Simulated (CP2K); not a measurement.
# GFN2-xTB run of CHClFNSi (SMILES FC1=N[SiH]1Cl)

Aim: the vertical ionisation energy of CHClFNSi at GFN2-xTB, from 2 runs. 

Program for the calculation: CP2K 2026.2.

5 further runs of the same task are left out: 1 that didn't finish, 4 set aside as unsound or not needed.

## Step 1: The structure to begin with

CHClFNSi has 6 atoms, charge 0, and is taken as a singlet. As SMILES, `FC1=N[SiH]1Cl`. The shape is that of a PBE0-D4/def2-TZVP optimisation.

Bond lengths: F1–C2 1.310 Å, C2–N3 1.270 Å, C2–Si4 1.756 Å, N3–Si4 1.774 Å, Si4–Cl5 2.023 Å, Si4–H6 1.469 Å. Angles: F1–C2–N3 128.1°, F1–C2–Si4 162.2°, N3–C2–Si4 69.7°, C2–N3–Si4 68.1°, C2–Si4–N3 42.2°, C2–Si4–Cl5 123.2°, N3–Si4–Cl5 119.8°, C2–Si4–H6 125.2°, N3–Si4–H6 120.9°, Cl5–Si4–H6 109.4°.

## Step 2: The energy at GFN2-xTB

qs.inp

```
&GLOBAL
  PROJECT qs
  RUN_TYPE ENERGY
  PRINT_LEVEL MEDIUM
&END GLOBAL

&FORCE_EVAL
  METHOD QUICKSTEP
  &DFT
    # Quickstep
    &QS
      METHOD XTB
      EPS_DEFAULT 1.0E-10
      &XTB
        GFN_TYPE TBLITE
        &TBLITE
          METHOD GFN2
        &END TBLITE
        CHECK_ATOMIC_CHARGES F
      &END XTB
    &END QS
    # isolated system
    &POISSON
      PERIODIC NONE
      POISSON_SOLVER ANALYTIC
    &END POISSON
    # SCF settings
    &SCF
      SCF_GUESS ATOMIC
      EPS_SCF 1.0E-06
      MAX_SCF 150
      ADDED_MOS 2
      &DIAGONALIZATION
        ALGORITHM STANDARD
      &END DIAGONALIZATION
      &MIXING
        METHOD DIRECT_P_MIXING
        ALPHA 0.4
      &END MIXING
      &SMEAR ON
        METHOD FERMI_DIRAC
        ELECTRONIC_TEMPERATURE [K] 300
      &END SMEAR
    &END SCF
    # extra output
    &PRINT
      &MOMENTS
        PERIODIC F
        REFERENCE COM
        MAX_MOMENT 1
      &END MOMENTS
      &MO ON
        ENERGIES T
        OCCUPATION_NUMBERS T
        NDIGITS 6
        &EACH
          QS_SCF 0
        &END EACH
        ADD_LAST NUMERIC
      &END MO
      &HIRSHFELD OFF
      &END HIRSHFELD
    &END PRINT
  &END DFT
  # structure
  &SUBSYS
    # box in angstrom
    &CELL
      ABC 14.1 16.4 14.6
      PERIODIC NONE
    &END CELL
    &COORD
      F      0.158300    -2.281300    -0.638700
      C      0.216600    -1.043700    -0.212100
      N      1.240300    -0.391700     0.161000
      Si    -0.233900     0.593200     0.234800
      Cl    -0.525700     2.070200    -1.116500
      H     -0.813600     0.989400     1.525400
    &END COORD
    &TOPOLOGY
      &CENTER_COORDINATES
      &END CENTER_COORDINATES
    &END TOPOLOGY
  &END SUBSYS
&END FORCE_EVAL
```

Launch:

```console
$ OMP_NUM_THREADS=1 cp2k.psmp -i qs.inp -o qs.out
```

What it wrote:

```text
CP2K| version string:                                       CP2K version 2026.2
[...]
 GLOBAL| Method name                                                        CP2K
[...]
 GLOBAL| Run type                                                         ENERGY
[...]
                             - Atoms:                                          6
[...]
                             - Spherical basis functions:                     31
[...]
 Number of electrons:                                                         28
[...]
  *** SCF run converged in    23 steps ***
[...]
  Fermi energy:                                                -0.31612028765700
[...]
 TB_DIPOLE| Moment [Debye]         -1.80442411       0.85212834       1.47868618
 TB_DIPOLE| Derivative [a.u.]       0.00000000       0.00000000       0.00000000
[...]
 ENERGY| Total FORCE_EVAL ( QS ) energy [hartree]            -16.532819759169680
[...]
```

Run time: 0.3 s. Hardware: 1 thread of Arm Neoverse V1, shared host.

## Step 3: The doublet cation

run.inp

```
&GLOBAL
    PROJECT_NAME run
    RUN_TYPE ENERGY
    PRINT_LEVEL MEDIUM
&END

&FORCE_EVAL
    METHOD Quickstep
    &DFT
        CHARGE 1
        MULTIPLICITY 2
        SPIN_POLARIZED T
        &QS
            METHOD XTB
            EPS_DEFAULT 1.0E-10
            &XTB
                GFN_TYPE TBLITE
                &TBLITE
                    METHOD GFN2
                &END
                CHECK_ATOMIC_CHARGES F
            &END
        &END
        &POISSON
            PERIODIC NONE
            POISSON_SOLVER ANALYTIC
        &END
        &SCF
            SCF_GUESS ATOMIC
            EPS_SCF 1.0E-06
            MAX_SCF 150
            ADDED_MOS 2
            &DIAGONALIZATION
                ALGORITHM STANDARD
            &END
            &MIXING
                METHOD DIRECT_P_MIXING
                ALPHA 0.4
            &END
            &SMEAR ON
                METHOD FERMI_DIRAC
                ELECTRONIC_TEMPERATURE [K] 300
                FIXED_MAGNETIC_MOMENT 1.0
            &END
        &END
        &PRINT
            &MOMENTS
                PERIODIC F
                REFERENCE COM
                MAX_MOMENT 1
            &END
            &MO ON
                ENERGIES T
                OCCUPATION_NUMBERS T
                NDIGITS 6
                &EACH
                    QS_SCF 0
                &END
                ADD_LAST NUMERIC
            &END
            &HIRSHFELD OFF
            &END
        &END
    &END
    &SUBSYS
        &CELL
            ABC 14.1 16.4 14.6
            PERIODIC NONE
        &END
        &COORD
            F      0.158300    -2.281300    -0.638700
            C      0.216600    -1.043700    -0.212100
            N      1.240300    -0.391700     0.161000
            Si    -0.233900     0.593200     0.234800
            Cl    -0.525700     2.070200    -1.116500
            H     -0.813600     0.989400     1.525400
        &END
        &TOPOLOGY
            &CENTER_COORDINATES
            &END
        &END
    &END
&END
```

Launch:

```console
$ OMP_NUM_THREADS=1 cp2k.psmp -i run.inp -o run.out
```

What it wrote:

```text
CP2K| version string:                                       CP2K version 2026.2
[...]
 GLOBAL| Method name                                                        CP2K
[...]
 GLOBAL| Run type                                                         ENERGY
[...]
                             - Atoms:                                          6
[...]
                             - Spherical basis functions:                     31
[...]
 Number of electrons:                                                         14
[...]
  *** SCF run converged in    27 steps ***
[...]
  Fermi energy:                                                -0.61305558511889
[...]
 TB_DIPOLE| Moment [Debye]         -1.43089443       1.10347647       2.48090090
 TB_DIPOLE| Derivative [a.u.]       0.00000000       0.00000000       0.00000000
[...]
 ENERGY| Total FORCE_EVAL ( QS ) energy [hartree]            -16.026639716403224
[...]
```

It took 0.32 s on 1 thread of Arm Neoverse V1, shared host.

## Step 4: Results

Level: GFN2-xTB.

```
                                                   quantity          value
                             singlet CHClFNSi: total energy   -16.53282 Eh
singlet CHClFNSi: dipole moment (from atomic charges alone)         2.48 D
                              singlet CHClFNSi: HOMO energy      -10.42 eV
                              singlet CHClFNSi: LUMO energy       -7.71 eV
                            singlet CHClFNSi: HOMO–LUMO gap        2.71 eV
                        singlet CHClFNSi: dispersion energy  -10.31 kJ/mol
                               doublet cation: total energy   -16.02664 Eh
         doublet cation: HOMO energy (highest over α and β)      -17.51 eV
          doublet cation: LUMO energy (lowest over α and β)      -17.13 eV
                          doublet cation: dispersion energy   -8.93 kJ/mol
         vertical ionisation energy (to the doublet cation)      13.774 eV
```

What this shows: The vertical ionisation energy comes to 13.77 eV (318 kcal/mol). xTB total energies overstate such differences by several eV unless an empirical shift is taken off; none is applied here. The dipole (singlet CHClFNSi) comes from point charges on the atoms alone, without atomic dipoles, so it is partial.
